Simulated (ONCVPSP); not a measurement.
# Cu: generating and testing an ONCV potential

Do these settings give a usable potential? It is generated, then checked for transferability, scattering, ghosts and hardness.

Program: ONCVPSP 4.0.1.1 (patched build). Reference atom: PBE, scalar-relativistic, spherical and spin-unpolarised. All values are calculated.

## (1) The design

Typed settings, in words:

* element: copper (Cu, Z = 29)
* type: optimised norm-conserving Vanderbilt (ONCV)
* frozen core: [Ne]
* valence charge: 19
* reference configuration: 3s2 3p6 3d10 4s0.75 4p0.25
* partial waves: 3s+4s: rc 0.95 bohr, ncon 4, nbas 7, qcut 18 1/bohr, 2 projectors; 3p+4p: rc 1.55 bohr, ncon 3, nbas 7, qcut 8.9 1/bohr, 2 projectors; 3d: rc 1.45 bohr, ncon 3, nbas 7, qcut 11.4 1/bohr, 2 projectors, debl 1.6 Ha
* local potential: polynomial inside 0.65 bohr (lpopt 2, dvloc0 3 Ha)
* core correction: polynomial model core, fcfact 0.65

## (2) The generation run

Input file Cu.dat:

```
# ATOM AND REFERENCE CONFIGURATION
# atsym  z   nc   nv     iexc    psfile
  Cu 29.00    3    5        4      upf
#
#   n    l    f
    1    0    2.00
    2    0    2.00
    2    1    6.00
    3    0    2.00
    3    1    6.00
    3    2   10.00
    4    0    0.75
    4    1    0.25
#
# PSEUDOPOTENTIAL AND OPTIMIZATION
# lmax
    2
#
#   l,   rc,      ep,       ncon, nbas, qcut
    0    0.95    0.00    4    7   18.00
    1    1.55    0.00    3    7    8.90
    2    1.45    0.00    3    7   11.40
#
# LOCAL POTENTIAL
# lloc, lpopt,  rc(5),   dvloc0
    4    2    0.65    3.00
#
# VANDERBILT-KLEINMAN-BYLANDER PROJECTORs
# l, nproj, debl
    0    2    3.00
    1    2    3.70
    2    2    1.60
#
# MODEL CORE CHARGE
# icmod, fcfact, rcfact
    1    0.65    0.00
#
# LOG DERIVATIVE ANALYSIS
# epsh1, epsh2, depsh
   -6.00    5.00    0.04
#
# OUTPUT GRID
# rlmax, drl
    6.00    0.01
#
# TEST CONFIGURATIONS
# ncnf
    4
# nvcnf
#   n    l    f
    5
    3    0    2.00
    3    1    6.00
    3    2   10.00
    4    0    1.00
    4    1    0.00
#
    5
    3    0    2.00
    3    1    6.00
    3    2   10.00
    4    0    0.00
    4    1    0.00
#
    5
    3    0    2.00
    3    1    6.00
    3    2    9.00
    4    0    0.00
    4    1    0.00
#
    5
    3    0    1.00
    3    1    6.00
    3    2   10.00
    4    0    1.00
    4    1    0.00
#
```

The run is started by

```
oncvpsp.x < Cu.dat > Cu.out
```

The output, Cu.out (without the consistency checks and plot data):

```text
ONCVPSP  (Optimized Norm-Conservinng Vanderbilt PSeudopotential)
scalar-relativistic version 4.0.1.1, modified

#   n    l    f        energy (Ha)
    1    0    2.00    -3.2529656E+02
    2    0    2.00    -3.9065817E+01
    2    1    6.00    -3.3718988E+01
    3    0    2.00    -4.2373485E+00
    3    1    6.00    -2.6734696E+00
    3    2   10.00    -2.0720347E-01
    4    0    0.75    -1.8521822E-01
    4    1    0.25    -3.7557355E-02

Reference configufation results
  iterations    46
  all-electron total energy (Ha)   -1.65481287D+03

Begin loop to  construct optimized pseudo wave functions
and semi-local pseudopoentials for all angular momenta

Calculating optimized projector #   1

 for l=   0

    Fraction of norm inside rc  0.826914
    Optimizing pswf for qcut=  17.98 a_B^-1,  ecut= 161.69 Ha
    Residual kinetic energy error=  5.28D-08 Ha

    Energy error per electron        Cutoff
         Ha          eV             Ha
         0.01000     0.27211       67.14
         0.00100     0.02721       85.68
         0.00010     0.00272      101.59
         0.00001     0.00027      115.20

Calculating optimized projector #   2

 for l=   0

    Fraction of norm inside rc  0.022734
    Optimizing pswf for qcut=  17.98 a_B^-1,  ecut= 161.69 Ha
    Residual kinetic energy error=  1.51D-09 Ha

    Energy error per electron        Cutoff
         Ha          eV             Ha
         0.01000     0.27211       43.70
         0.00100     0.02721       67.13
         0.00010     0.00272       87.54
         0.00001     0.00027      105.52

Calculating optimized projector #   1

 for l=   1

    Fraction of norm inside rc  0.980341
    Optimizing pswf for qcut=   8.91 a_B^-1,  ecut=  39.66 Ha
    Residual kinetic energy error=  2.57D-06 Ha

    Energy error per electron        Cutoff
         Ha          eV             Ha
         0.01000     0.27211       24.98
         0.00100     0.02721       29.93
         0.00010     0.00272       34.03
         0.00001     0.00027       37.65

Calculating optimized projector #   2

 for l=   1

    Fraction of norm inside rc  0.016628
    Optimizing pswf for qcut=   8.91 a_B^-1,  ecut=  39.66 Ha
    Residual kinetic energy error=  3.27D-07 Ha

    Energy error per electron        Cutoff
         Ha          eV             Ha
         0.01000     0.27211       14.46
         0.00100     0.02721       22.51
         0.00010     0.00272       28.84
         0.00001     0.00027       33.81

   Wellstate for l =  2  n =  5
     eigenvalue =   1.3928
     asymptotic potential =   1.8928
     half-point radius =  4.4403

Calculating optimized projector #   1

 for l=   2

    Fraction of norm inside rc  0.802975
    Optimizing pswf for qcut=  11.41 a_B^-1,  ecut=  65.14 Ha
    Residual kinetic energy error=  6.06D-06 Ha

    Energy error per electron        Cutoff
         Ha          eV             Ha
         0.01000     0.27211       41.98
         0.00100     0.02721       49.52
         0.00010     0.00272       55.85
         0.00001     0.00027       62.20

Calculating optimized projector #   2

 for l=   2

    Fraction of norm inside rc  0.061541
    Optimizing pswf for qcut=  11.41 a_B^-1,  ecut=  65.14 Ha
    Residual kinetic energy error=  8.16D-07 Ha

    Energy error per electron        Cutoff
         Ha          eV             Ha
         0.01000     0.27211       37.68
         0.00100     0.02721       47.04
         0.00010     0.00272       54.32
         0.00001     0.00027       59.78

Construct Vanderbilt / Kleinmman-Bylander projectors

B matrix Hermiticity error, ll=   0
   1   2    4.5183E-04

  Orthonormal projector coefficients  3.2754E+01  1.7560E+00

B matrix Hermiticity error, ll=   1
   1   2    1.2611E-04

  Orthonormal projector coefficients  9.5819E+00 -9.8720E-01

B matrix Hermiticity error, ll=   2
   1   2   -1.4452E-04

  Orthonormal projector coefficients -6.0376E+00 -2.5907E+00

Model core correction analysis
  based on d2Exc/dn_idn_j

d2excae - all-electron derivatives

   -4.334662D-02   -4.009250D-02   -2.749951D-02   -1.401544D-03
   -3.539002D-04
   -4.010073D-02   -3.841377D-02   -2.702011D-02   -1.446586D-03
   -3.464713D-04
   -2.758669D-02   -2.713452D-02   -2.291492D-02   -1.637760D-03
   -2.946598D-04
   -1.562785D-03   -1.700225D-03   -2.085609D-03   -6.293098D-04
   -8.080922D-05
   -3.877988D-04   -4.010314D-04   -4.021659D-04   -1.056348D-04
   -1.502845D-05

d2excps - pseudofunction derivatives with no core correction

   -4.604701D-02   -4.086480D-02   -2.887816D-02   -1.696650D-03
   -4.266962D-04
   -4.087316D-02   -3.797069D-02   -2.811462D-02   -1.560167D-03
   -3.658563D-04
   -2.896529D-02   -2.822893D-02   -2.344315D-02   -1.577341D-03
   -2.855448D-04
   -1.857856D-03   -1.813744D-03   -2.025138D-03   -6.135805D-04
   -7.935597D-05
   -4.605894D-04   -4.204061D-04   -3.930433D-04   -1.041789D-04
   -1.500850D-05

rms 2nd derivative error    7.842570E-04

Polynomial model core charge

d2excps - pseudofunction derivatives with core correction

   -4.415500D-02   -3.904455D-02   -2.855166D-02   -1.583323D-03
   -3.929414D-04
   -3.905284D-02   -3.618430D-02   -2.782057D-02   -1.450192D-03
   -3.323790D-04
   -2.863874D-02   -2.793484D-02   -2.341606D-02   -1.555431D-03
   -2.795616D-04
   -1.744511D-03   -1.703758D-03   -2.003228D-03   -6.069685D-04
   -7.735851D-05
   -4.268301D-04   -3.869263D-04   -3.870600D-04   -1.021814D-04
   -1.439112D-05

rms 2nd derivative error    6.826586E-04

Pseudoatom total energy -188.733272

Diagnostic tests using Vanderbilt-Kleinman-Bylander pseudopotentials
  1 or more projectors used as specified by nproj input data

   l    rcore       rmatch      e in        delta e   norm test  slope test

   0   0.9503571   0.9792120  -4.2373485  -0.0000008   1.0002348   1.0002566
   0   0.9503571   0.9792120  -0.1852182   0.0000106   1.0001422   1.0000995

   1   1.5521055   1.5992308  -2.6734696  -0.0000095   1.0001753   1.0001600
   1   1.5521055   1.5992308  -0.0375574   0.0000008   1.0000193   1.0000277

   2   1.4532604   1.4973846  -0.2072035  -0.0000102   1.0001145   1.0001100
   2   1.4532604   1.4973846   1.3927965  -0.0000152   1.0002646   1.0002646

 Testing for bound ghosts
   n   l    E NL Schr. Eq   E Basis Diag.   E Cutoff

   1   0       -4.237349       -4.237232    209.12
   2   0       -0.185208        0.357271    209.12

   2   1       -2.673479       -2.673361     93.32
   3   1       -0.037557        0.122456     93.32

   3   2       -0.207214       -0.204010    122.33

 Testing for highly-localized positive-energy ghosts
       l    <radius>/rc     E Basis Diag.   E Cutoff

Test configuration 0

   n   l     f        eae           eps        diff
   1   0  2.0000 -325.29655618
   2   0  2.0000  -39.06581687
   2   1  6.0000  -33.71898781
   3   0  2.0000   -4.23734846   -4.23734930   -8.37D-07
   3   1  6.0000   -2.67346961   -2.67347910   -9.49D-06
   3   2 10.0000   -0.20720347   -0.20721367   -1.02D-05
   4   0  0.7500   -0.18521822   -0.18520766    1.06D-05
   4   1  0.2500   -0.03755736   -0.03755658    7.76D-07

    Total energies and differences
      AE_ref= -1.65481287D+03  AE_tst= -1.65481287D+03  dif=  0.00D+00
      PS_ref= -1.88733272D+02  PS_tst= -1.88733272D+02  dif=  8.19D-11
      PSP excitation error= -8.19D-11

Test configuration 1

   n   l     f        eae           eps        diff
   1   0  2.0000 -325.27451999
   2   0  2.0000  -39.04522397
   2   1  6.0000  -33.69828223
   3   0  2.0000   -4.21529237   -4.21541176   -1.19D-04
   3   1  6.0000   -2.65123870   -2.65126452   -2.58D-05
   3   2 10.0000   -0.18516466   -0.18512548    3.92D-05
   4   0  1.0000   -0.16941097   -0.16944495   -3.40D-05

    Total energies and differences
      AE_ref= -1.65481287D+03  AE_tst= -1.65484922D+03  dif= -3.64D-02
      PS_ref= -1.88733272D+02  PS_tst= -1.88769608D+02  dif= -3.63D-02
      PSP excitation error= -1.53D-05

Test configuration 2

   n   l     f        eae           eps        diff
   1   0  2.0000 -325.59186900
   2   0  2.0000  -39.35290449
   2   1  6.0000  -34.00678728
   3   0  2.0000   -4.53200588   -4.53141213    5.94D-04
   3   1  6.0000   -2.96913099   -2.96907231    5.87D-05
   3   2 10.0000   -0.50194273   -0.50222862   -2.86D-04

    Total energies and differences
      AE_ref= -1.65481287D+03  AE_tst= -1.65454971D+03  dif=  2.63D-01
      PS_ref= -1.88733272D+02  PS_tst= -1.88470264D+02  dif=  2.63D-01
      PSP excitation error=  1.54D-04

Test configuration 3

psatom: WARNING lschvkbb convergence error n,l,iter=   3   1   3
ea(ii),et,emin,emax -3.755658E-02 -4.131224E-02 -4.131224E-02 -4.131224E-02
run_config: WARNING for fully non-local PS atom, stg. 1
 WARNING no output for configuration 4

Test configuration 4

   n   l     f        eae           eps        diff
   1   0  2.0000 -326.01798412
   2   0  2.0000  -39.67182479
   2   1  6.0000  -34.33460097
   3   0  1.0000   -4.80149043   -4.81616596   -1.47D-02
   3   1  6.0000   -3.23221452   -3.23880685   -6.59D-03
   3   2 10.0000   -0.72857784   -0.72950863   -9.31D-04
   4   0  1.0000   -0.50270276   -0.50242557    2.77D-04

    Total energies and differences
      AE_ref= -1.65481287D+03  AE_tst= -1.65035718D+03  dif=  4.46D+00
      PS_ref= -1.88733272D+02  PS_tst= -1.84269552D+02  dif=  4.46D+00
      PSP excitation error= -8.03D-03
```

Run time: 3.1 s. Hardware: 1 thread of Intel Xeon 6975P-C, shared host.

Partial waves on a coarse radial grid (AE all-electron, PS pseudo):

| r (bohr) | 3d AE | 3d PS | 3s AE | 3s PS |
| --- | --- | --- | --- | --- |
| 0.078 | 0.0591 | 0.0065 | -0.1375 | 0.0336 |
| 0.155 | 0.2496 | 0.0479 | -0.7039 | 0.1338 |
| 0.232 | 0.4803 | 0.1467 | -0.4254 | 0.3307 |
| 0.310 | 0.6835 | 0.3075 | 0.1750 | 0.6055 |
| 0.388 | 0.8306 | 0.5107 | 0.7241 | 0.8954 |
| 0.465 | 0.9205 | 0.7205 | 1.0899 | 1.1307 |
| 0.542 | 0.9639 | 0.9040 | 1.2763 | 1.2734 |
| 0.620 | 0.9724 | 1.0349 | 1.3233 | 1.3150 |
| 0.698 | 0.9563 | 1.0968 | 1.2755 | 1.2711 |
| 0.775 | 0.9253 | 1.0937 | 1.1750 | 1.1736 |
| 0.852 | 0.8856 | 1.0424 | 1.0494 | 1.0491 |
| 0.930 | 0.8408 | 0.9622 | 0.9150 | 0.9148 |
| 1.008 | 0.7942 | 0.8740 | 0.7847 | 0.7845 |
| 1.085 | 0.7484 | 0.7928 | 0.6660 | 0.6659 |
| 1.162 | 0.7039 | 0.7239 | 0.5601 | 0.5599 |
| 1.240 | 0.6606 | 0.6673 | 0.4664 | 0.4663 |
| 1.318 | 0.6196 | 0.6209 | 0.3861 | 0.3860 |
| 1.395 | 0.5815 | 0.5815 | 0.3188 | 0.3187 |
| 1.472 | 0.5458 | 0.5457 | 0.2623 | 0.2622 |
| 1.550 | 0.5119 | 0.5118 | 0.2145 | 0.2144 |
| 1.628 | 0.4803 | 0.4802 | 0.1749 | 0.1749 |
| 1.705 | 0.4512 | 0.4512 | 0.1427 | 0.1427 |
| 1.782 | 0.4241 | 0.4240 | 0.1162 | 0.1162 |
| 1.860 | 0.3985 | 0.3984 | 0.0942 | 0.0942 |
| 1.938 | 0.3746 | 0.3746 | 0.0763 | 0.0763 |
| 2.015 | 0.3527 | 0.3526 | 0.0619 | 0.0618 |

Densities times 4π (e/bohr³); a dash where the program caps the true core:

| r (bohr) | pseudo valence | true core | model core |
| --- | --- | --- | --- |
| 0.078 | 2.259 | – | 696 |
| 0.232 | 21.17 | 544.6 | 363.6 |
| 0.388 | 52.23 | 41.04 | 41.03 |
| 0.542 | 64.47 | 2.572 | 2.572 |
| 0.698 | 50.03 | 0.1475 | 0.1475 |
| 0.852 | 28.44 | 0.008697 | 0.008697 |
| 1.008 | 13.48 | 0.0005044 | 0.0005044 |
| 1.162 | 6.334 | 3.112e-05 | 3.112e-05 |
| 1.318 | 3.232 | 1.933e-06 | 1.933e-06 |
| 1.472 | 1.842 | 1e-07 | 1e-07 |
| 1.628 | 1.116 | 0 | 0 |
| 1.782 | 0.719 | 0 | 0 |
| 1.938 | 0.4821 | 0 | 0 |

## (3) Transferability, from the output's test configurations

1 test gave no usable energy difference (3s2 3p6 3d9 4s0 4p0).

Excitation and ionisation energies from 3s2 3p6 3d10 4s0.75 4p0.25, with the error of the potential.

| valence configuration | charge | ΔE all-electron (eV) | error AE − PS (meV) |
| --- | --- | --- | --- |
| 3s2 3p6 3d10 4s1 4p0 | 0 | -0.989 | -0.4 |
| 3s2 3p6 3d10 4s0 4p0 | +1 | 7.161 | +4.2 |
| 3s1 3p6 3d10 4s1 4p0 | +1 | 121.246 | -219 |

## (4) Does it scatter like the atom?

Taken from the files of the generation run. The phase is arctan(r·R′/R) of the radial function R, unwrapped, with energies in Ha. A pole is an energy at which the radial function vanishes at the test radius. The pseudo phase is shifted by a multiple of π to meet the all-electron one at the reference energy. Levels narrower than the energy grid can be missing from the poles. The last column is the largest difference on the grid between −0.5 and +0.5 Ha.

```tsv
channel	radius (bohr)	reference (Ha)	poles AE	poles PS	window around the reference with phases within 0.05 rad (Ha)	largest difference near zero (rad)
s	0.96	-0.19	-1.55	-1.55	the whole range	0.000
p	1.57	-0.04	-2.50	-2.50	the whole range	0.001
d	1.47	-0.21	0.32	0.32	the whole range	0.000
```

Phases (rad) along the scan:

| E (Ha) | p AE | p PS | d AE | d PS |
| --- | --- | --- | --- | --- |
| -5.96 | 1.322 | 1.322 | 1.332 | 1.332 |
| -5.40 | 1.301 | 1.301 | 1.317 | 1.317 |
| -4.84 | 1.272 | 1.272 | 1.300 | 1.300 |
| -4.28 | 1.228 | 1.228 | 1.278 | 1.278 |
| -3.72 | 1.143 | 1.144 | 1.250 | 1.250 |
| -3.16 | 0.807 | 0.808 | 1.213 | 1.213 |
| -2.60 | -1.463 | -1.463 | 1.160 | 1.160 |
| -2.04 | -1.777 | -1.776 | 1.075 | 1.075 |
| -1.48 | -1.897 | -1.897 | 0.908 | 0.908 |
| -0.92 | -2.013 | -2.013 | 0.424 | 0.424 |
| -0.36 | -2.177 | -2.177 | -0.894 | -0.894 |
| 0.20 | -2.468 | -2.467 | -1.506 | -1.506 |
| 0.76 | -3.021 | -3.019 | -1.743 | -1.743 |
| 1.32 | -3.707 | -3.701 | -1.930 | -1.930 |
| 1.88 | -4.130 | -4.123 | -2.179 | -2.179 |
| 2.44 | -4.346 | -4.338 | -2.643 | -2.642 |
| 3.00 | -4.469 | -4.461 | -3.415 | -3.413 |
| 3.56 | -4.548 | -4.539 | -3.995 | -3.991 |
| 4.12 | -4.605 | -4.594 | -4.273 | -4.270 |
| 4.68 | -4.649 | -4.636 | -4.420 | -4.417 |

## (5) Plane-wave cutoff and ghosts

Read off the output, the cutoffs (Ha) at which the residual kinetic energy of the hardest occupied pseudo-wave falls to 1 and 0.1 mHa per electron: 86 Ha and 102 Ha.

The program's own ghost test: no bound ghost flagged; no localised positive-energy state flagged.

Cutoff (Ha) at which the first wave of each channel reaches a given error (Ha per electron):

| error | s | p | d |
| --- | --- | --- | --- |
| 1.0e-02 | 67.1 | 25.0 | 42.0 |
| 3.2e-03 | 77.0 | 27.6 | 45.8 |
| 1.0e-03 | 85.7 | 29.9 | 49.5 |
| 3.2e-04 | 94.3 | 32.3 | 52.6 |
| 1.0e-04 | 101.6 | 34.0 | 55.8 |
| 3.2e-05 | 108.5 | 35.8 | 58.5 |
| 1.0e-05 | 115.2 | 37.6 | 62.2 |

## (6) Results

| quantity | value |
| --- | --- |
| cutoffs for 1 and 0.1 mHa per electron, occupied waves | 86 Ha and 102 Ha |
| bound ghosts | none found |
| GHOST(+) flags | none at low energy |
| largest test error (AE − PS) | -219 meV, for 3s1 3p6 3d10 4s1 4p0 (1 test unsolved) |
| largest phase difference near zero energy, channels read | 0.001 rad |
| rms error of d²Exc/dn², without and with the model core | 0.78 and 0.68 mHa |

What this shows: By total energies transferability is fair for so large an energy: the largest error is 219 meV on 121.2 eV, for 3s1 3p6 3d10 4s1 4p0. That test lies far up in energy; among those under 40 eV, nearer to bonding, the largest error is 4.2 meV. Of the tests 1 gave no usable energy difference, which is a warning in itself. It counts as very hard, with 86 Ha needed at the looser tolerance. At the looser tolerance the 3s wave is the slowest; 4s needs 67 Ha. No bound ghost shows below the valence levels. Near zero energy the phases of the channels with partial waves agree within 0.001 rad. All of this concerns the isolated atom, not yet a solid.
